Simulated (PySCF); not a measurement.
# C₅H₂BrFO₂: runs on many settings, part 2 of 2

PySCF 2.14.0. Atoms count from 0. Earlier steps stand in the parts before.

### Step 5. Spin-spin couplings: LDA/pcSseg-1+pcJ-1

What the job is given:

```
{"job": {"kind": "j", "xc": "LDA", "basis": "pcJ-1", "scf": {"level_shift": 0.9, "max_cycle": 86}}, "charge": 0, "multiplicity": 1}
O      2.658274    -1.190521    -0.130078
C      2.024075    -0.196387     0.001514
Br     2.934186     1.519265     0.260324
C      0.592187    -0.038925     0.001650
C     -0.383740    -1.006146    -0.150123
C     -1.595479    -0.301164    -0.069561
F     -2.815052    -0.817680    -0.161069
C     -1.289941     1.024306     0.121084
O      0.028846     1.174582     0.163100
H     -0.237995    -2.056464    -0.295598
H     -1.909936     1.891805     0.232796
```

Method: LDA/pcJ-1 Br:pcSseg-1 indirect spin-spin coupling, non-relativistic, gas phase.

The log of the run:

```text
final grid: 113880 points
cycle   1  E = -3008.4480596361  dE =  7.867e-01  |g| = 1.616e+00  |ddm| = 3.422e+00
cycle   2  E = -3008.8436844214  dE = -3.956e-01  |g| = 9.203e-01  |ddm| = 1.327e+00
cycle   3  E = -3008.9350423233  dE = -9.136e-02  |g| = 3.915e-01  |ddm| = 4.958e-01
cycle   4  E = -3008.9606788361  dE = -2.564e-02  |g| = 1.577e-01  |ddm| = 2.329e-01
cycle   5  E = -3008.9650626949  dE = -4.384e-03  |g| = 7.576e-02  |ddm| = 1.128e-01
cycle   6  E = -3008.9664161088  dE = -1.353e-03  |g| = 3.133e-02  |ddm| = 7.198e-02
cycle   7  E = -3008.9668130413  dE = -3.969e-04  |g| = 1.969e-02  |ddm| = 4.193e-02
cycle   8  E = -3008.9669963727  dE = -1.833e-04  |g| = 1.312e-02  |ddm| = 2.753e-02
cycle   9  E = -3008.9670933558  dE = -9.698e-05  |g| = 9.357e-03  |ddm| = 1.850e-02
cycle  10  E = -3008.9671492828  dE = -5.593e-05  |g| = 7.043e-03  |ddm| = 1.290e-02
cycle  11  E = -3008.9671820292  dE = -3.275e-05  |g| = 5.832e-03  |ddm| = 9.043e-03
cycle  12  E = -3008.9672034875  dE = -2.146e-05  |g| = 4.898e-03  |ddm| = 6.566e-03
cycle  13  E = -3008.9672174758  dE = -1.399e-05  |g| = 4.285e-03  |ddm| = 4.998e-03
cycle  14  E = -3008.9672269325  dE = -9.457e-06  |g| = 3.765e-03  |ddm| = 3.927e-03
cycle  15  E = -3008.9672335922  dE = -6.660e-06  |g| = 3.287e-03  |ddm| = 3.018e-03
cycle  16  E = -3008.9672384864  dE = -4.894e-06  |g| = 2.797e-03  |ddm| = 2.411e-03
cycle  17  E = -3008.9672418546  dE = -3.368e-06  |g| = 2.439e-03  |ddm| = 1.974e-03
cycle  18  E = -3008.9672440063  dE = -2.152e-06  |g| = 2.339e-03  |ddm| = 1.675e-03
cycle  19  E = -3008.9672457158  dE = -1.709e-06  |g| = 2.085e-03  |ddm| = 1.371e-03
cycle  20  E = -3008.9672471099  dE = -1.394e-06  |g| = 1.787e-03  |ddm| = 1.140e-03
cycle  21  E = -3008.9672480882  dE = -9.783e-07  |g| = 1.524e-03  |ddm| = 9.594e-04
cycle  22  E = -3008.9672487985  dE = -7.103e-07  |g| = 1.349e-03  |ddm| = 8.072e-04
cycle  23  E = -3008.9672493192  dE = -5.207e-07  |g| = 1.206e-03  |ddm| = 6.838e-04
cycle  24  E = -3008.9672496976  dE = -3.784e-07  |g| = 1.079e-03  |ddm| = 5.776e-04
cycle  25  E = -3008.9672499899  dE = -2.923e-07  |g| = 9.522e-04  |ddm| = 4.881e-04
cycle  26  E = -3008.9672502090  dE = -2.191e-07  |g| = 8.441e-04  |ddm| = 4.216e-04
cycle  27  E = -3008.9672503770  dE = -1.680e-07  |g| = 7.522e-04  |ddm| = 3.645e-04
cycle  28  E = -3008.9672505028  dE = -1.258e-07  |g| = 6.668e-04  |ddm| = 3.110e-04
cycle  29  E = -3008.9672505997  dE = -9.695e-08  |g| = 5.877e-04  |ddm| = 2.670e-04
cycle  30  E = -3008.9672506738  dE = -7.414e-08  |g| = 5.178e-04  |ddm| = 2.316e-04
cycle  31  E = -3008.9672507297  dE = -5.582e-08  |g| = 4.552e-04  |ddm| = 2.005e-04
cycle  32  E = -3008.9672507727  dE = -4.303e-08  |g| = 4.009e-04  |ddm| = 1.744e-04
cycle  33  E = -3008.9672508060  dE = -3.331e-08  |g| = 3.552e-04  |ddm| = 1.513e-04
cycle  34  E = -3008.9672508314  dE = -2.542e-08  |g| = 3.128e-04  |ddm| = 1.322e-04
cycle  35  E = -3008.9672508508  dE = -1.938e-08  |g| = 2.747e-04  |ddm| = 1.141e-04
cycle  36  E = -3008.9672508657  dE = -1.493e-08  |g| = 2.416e-04  |ddm| = 9.934e-05
cycle  37  E = -3008.9672508772  dE = -1.148e-08  |g| = 2.124e-04  |ddm| = 8.664e-05
cycle  38  E = -3008.9672508860  dE = -8.805e-09  |g| = 1.869e-04  |ddm| = 7.581e-05
cycle  39  E = -3008.9672508928  dE = -6.783e-09  |g| = 1.641e-04  |ddm| = 6.613e-05
cycle  40  E = -3008.9672508980  dE = -5.225e-09  |g| = 1.440e-04  |ddm| = 5.780e-05
cycle  41  E = -3008.9672509020  dE = -4.000e-09  |g| = 1.259e-04  |ddm| = 5.051e-05
cycle  42  E = -3008.9672509051  dE = -3.090e-09  |g| = 1.102e-04  |ddm| = 4.442e-05
cycle  43  E = -3008.9672509075  dE = -2.360e-09  |g| = 9.645e-05  |ddm| = 3.871e-05
cycle  44  E = -3008.9672509093  dE = -1.811e-09  |g| = 8.430e-05  |ddm| = 3.381e-05
cycle  45  E = -3008.9672509107  dE = -1.372e-09  |g| = 7.366e-05  |ddm| = 2.952e-05
cycle  46  E = -3008.9672509117  dE = -1.050e-09  |g| = 6.433e-05  |ddm| = 2.580e-05
cycle  47  E = -3008.9672509125  dE = -7.994e-10  |g| = 5.625e-05  |ddm| = 2.253e-05
cycle  48  E = -3008.9672509131  dE = -6.103e-10  |g| = 4.940e-05  |ddm| = 1.967e-05
cycle  49  E = -3008.9672509136  dE = -4.657e-10  |g| = 4.334e-05  |ddm| = 1.716e-05
cycle  50  E = -3008.9672509139  dE = -3.547e-10  |g| = 3.805e-05  |ddm| = 1.494e-05
cycle  51  E = -3008.9672509142  dE = -2.806e-10  |g| = 3.338e-05  |ddm| = 1.302e-05
cycle  52  E = -3008.9672509144  dE = -2.051e-10  |g| = 2.930e-05  |ddm| = 1.140e-05
level shift removed, Fock matrix diagonalised once more
converged SCF energy = -3008.9672509144

Indirect spin-spin couplings (Hz)
  i      j    bonds     total        FC       PSO       DSO        SD
  0 O    6 F    5      0.230     0.056    -0.064     0.098     0.140
  0 O   10 H    5     -0.216    -0.108    -0.301     0.193         -
  1 C    6 F    4      2.390     0.395     1.454    -0.161     0.703
  1 C    9 H    3      0.542     0.438    -0.056     0.160         -
  1 C   10 H    4      0.908     0.803     0.373    -0.268         -
  3 C    6 F    3      4.900     8.676    -2.546    -0.289    -0.941
  3 C    9 H    2      8.360     9.417    -0.933    -0.123         -
  3 C   10 H    3      9.115     9.159     0.523    -0.567         -
  4 C    6 F    2      0.378    14.271   -15.740    -0.145     1.992
  4 C    9 H    1    151.984   151.099    -0.197     1.082         -
  4 C   10 H    3      2.704     2.891     0.381    -0.568         -
  5 C    6 F    1   -349.662  -351.346    -5.691     0.932     6.442
  5 C    9 H    2     -0.364     0.367    -0.531    -0.200         -
  5 C   10 H    2      7.777     8.684    -0.610    -0.297         -
  6 F    7 C    2      6.816    19.758   -18.038    -0.124     5.220
  6 F    8 O    3     19.268     7.627    12.442     0.211    -1.011
  6 F    9 H    3      0.772     3.338    -1.700    -0.496    -0.369
  6 F   10 H    3     -2.575    -0.763    -0.798    -0.635    -0.379
  7 C    9 H    3      3.890     4.036     0.393    -0.538         -
  7 C   10 H    1    171.151   170.440    -0.459     1.171         -
  8 O    9 H    3     -2.088    -2.353    -0.027     0.292         -
  8 O   10 H    2    -18.750   -19.651     0.781     0.120         -
  9 H   10 H    4      0.892     1.013     2.109    -2.231         -
```

It took 1.7 min on 1 thread, shared host.

Despite a large level shift, the SCF converged in 52 cycles.

Couplings of 1 Hz or more, nine at most for each number of bonds (isotopes 13C, 19F, 1H, 17O):

```
  pair  bonds  J (Hz)  Fermi contact (Hz)  dihedral (°)
 C5–F6      1  -349.7              -351.3             –
C7–H10      1   171.2               170.4             –
 C4–H9      1   152.0               151.1             –
O8–H10      2   -18.8               -19.7             –
 C3–H9      2     8.4                 9.4             –
C5–H10      2     7.8                 8.7             –
 F6–C7      2     6.8                19.8             –
 F6–O8      3    19.3                 7.6           180
C3–H10      3     9.1                 9.2          -180
 C3–F6      3     4.9                 8.7          -180
 C7–H9      3     3.9                 4.0          -180
C4–H10      3     2.7                 2.9           180
F6–H10      3    -2.6                -0.8             0
 O8–H9      3    -2.1                -2.4           180
 C1–F6      4     2.4                 0.4             –
```

The spin-dipole term was solved for some atoms only; pairs without it lack that part.

The response was solved for the nuclei of F, H alone, so couplings that need other nuclei can be missing.

Quadrupole couplings from the field gradients of the same density:

```csv
atom,isotope,eQq/h (MHz),η
Br2,79Br,467.4,0.30
O8,17O,-8.292,0.04
O0,17O,7.324,0.32
```

### Step 6. TDDFT and polarisability: PBE0/3-21G

Same as in step 5 but for these lines:

```diff
@@ -1,2 +1,2 @@
-{"job": {"kind": "j", "xc": "LDA", "basis": "pcJ-1", "scf": {"level_shift": 0.9, "max_cycle": 86}}, "charge": 0, "multiplicity": 1}
+{"job": {"kind": "uv", "xc": "PBE0", "basis": "3-21G", "nstates": 6, "ntriplets": 2, "tda": true, "grid": 3}, "charge": 0, "multiplicity": 1}
 O      2.658274    -1.190521    -0.130078
```

Method: TDA PBE0/3-21G, vertical, gas phase, core orbitals frozen in the response.

The log of the run:

```text
coarse grid: 53840 points
cycle   1  E = -3000.3705000988  dE = -7.373e-01  |g| = 9.184e-01  |ddm| = 4.180e+00
cycle   2  E = -2999.7604038054  dE =  6.101e-01  |g| = 2.003e+00  |ddm| = 3.379e+00
cycle   3  E = -3000.5367239743  dE = -7.763e-01  |g| = 2.886e-01  |ddm| = 2.404e+00
cycle   4  E = -3000.5565883802  dE = -1.986e-02  |g| = 1.019e-01  |ddm| = 5.092e-01
cycle   5  E = -3000.5583902779  dE = -1.802e-03  |g| = 3.795e-02  |ddm| = 1.283e-01
cycle   6  E = -3000.5586978735  dE = -3.076e-04  |g| = 1.156e-02  |ddm| = 4.905e-02
cycle   7  E = -3000.5587282579  dE = -3.038e-05  |g| = 2.985e-03  |ddm| = 1.482e-02
cycle   8  E = -3000.5587301666  dE = -1.909e-06  |g| = 8.599e-04  |ddm| = 4.603e-03
final grid: 153056 points
cycle   9  E = -3000.5587203725  dE =  2.535e-07  |g| = 1.407e-03  |ddm| = 2.876e-03
cycle  10  E = -3000.5587192036  dE =  1.169e-06  |g| = 2.690e-03  |ddm| = 4.625e-03
cycle  11  E = -3000.5587208222  dE = -1.619e-06  |g| = 2.870e-04  |ddm| = 3.050e-03
cycle  12  E = -3000.5587208398  dE = -1.752e-08  |g| = 5.671e-05  |ddm| = 3.287e-04
cycle  13  E = -3000.5587208405  dE = -7.522e-10  |g| = 1.167e-05  |ddm| = 8.144e-05
converged SCF energy = -3000.5587208405

Static polarisability (au): isotropic 61.640, principal 19.268 69.821 95.832

Singlet excitations
state   eV       nm        f      main configurations
  1   4.1560    298.3   0.00004   H-1->L 0.76, H-3->L 0.22
  2   4.7168    262.9   0.00009   H-3->L 0.76, H-1->L 0.23
  3   4.9352    251.2   0.11311   H-2->L 0.49, H->L 0.46
  4   5.4948    225.6   0.30717   H->L 0.44, H-2->L 0.37
  5   6.3459    195.4   0.27093   H-4->L 0.79
  6   6.7764    183.0   0.00199   H->L+1 0.82, H-2->L+1 0.16

Triplet excitations (Tamm-Dancoff, eV): 3.3522 3.7539
```

Run time: 11 s. Hardware: 1 thread, shared host.

In short: HOMO -7.67 eV, LUMO -2.15 eV; lowest singlet 4.16 eV.

### Step 7. Side by side: electronic excitations

Excitations and ground-state properties, with basis size and wall time:

```csv
run,lowest singlet (eV),brightest (eV),f,gap (eV),α (Å³),μ (D),functions,time
X3LYP/6-311G**,4.15,4.65,0.232,5.03,11.22,3.23,200,45 s
BLYP/pcSseg-1,3.55,5.59,0.350,3.42,11.55,3.16,187,45 s
PBE0/3-21G,4.16,5.49,0.307,5.51,9.13,3.15,98,11 s
```

### Step 8. Outcome

The summary covers parts 1 to 2.

| quantity | value |
| --- | --- |
| lowest singlet (X3LYP/6-311G**) | 4.15 eV (299 nm), f = 0.000 |
| brightest single state of those computed | state 2, 4.65 eV, f = 0.232 |
| lowest triplet | 3.11 eV |
| surface potential, least and greatest | -1.20 V and 1.74 V |
| largest coupling of the table (LDA/pcSseg-1+pcJ-1) | 1J(C,F) C5–F6, -349.7 Hz |
| range of the lowest singlet | 3.55 to 4.16 eV |
| property runs in this session | 5, of which 1 failed and 0 gave unsound results |

**Reading.** Single values in the summary come from the first run of each kind that ended normally (X3LYP/6-311G**; LDA/pcSseg-1+pcJ-1), which need not be the best level. The first singlet state (HOMO−1→LUMO 0.83, HOMO−3→LUMO 0.15) lies at 4.15 eV and is dark; of the 3 states computed, the strongest absorption comes from state 2 at 4.65 eV. The lowest triplet lies 1.04 eV below the lowest singlet (triplets in Tamm-Dancoff, singlets in full TDDFT). At X3LYP/6-311G**, counted by nearest atom on the grid, the HOMO lies on C3, C7 about 27 % each; C5 15 %, the LUMO on C1 24 %; O0 18 %. In the run at LDA/pcSseg-1+pcJ-1, the largest coupling of the table is C5–F6, -349.7 Hz, of which the Fermi-contact term gives -351.3 Hz. Couplings across rotatable bonds belong to this one conformer; where others are populated, the observed values are averages. The lowest singlet runs from 3.55 eV (BLYP/pcSseg-1) to 4.16 eV (PBE0/3-21G), while the orbital gap spans 3.42 to 5.51 eV. The lowest state need not be the same one in every run. The runs solved for a few states only, so the brightest column depends on that window. Spin-orbit coupling is left out, which matters for shieldings and couplings at and beside the heavy atoms.
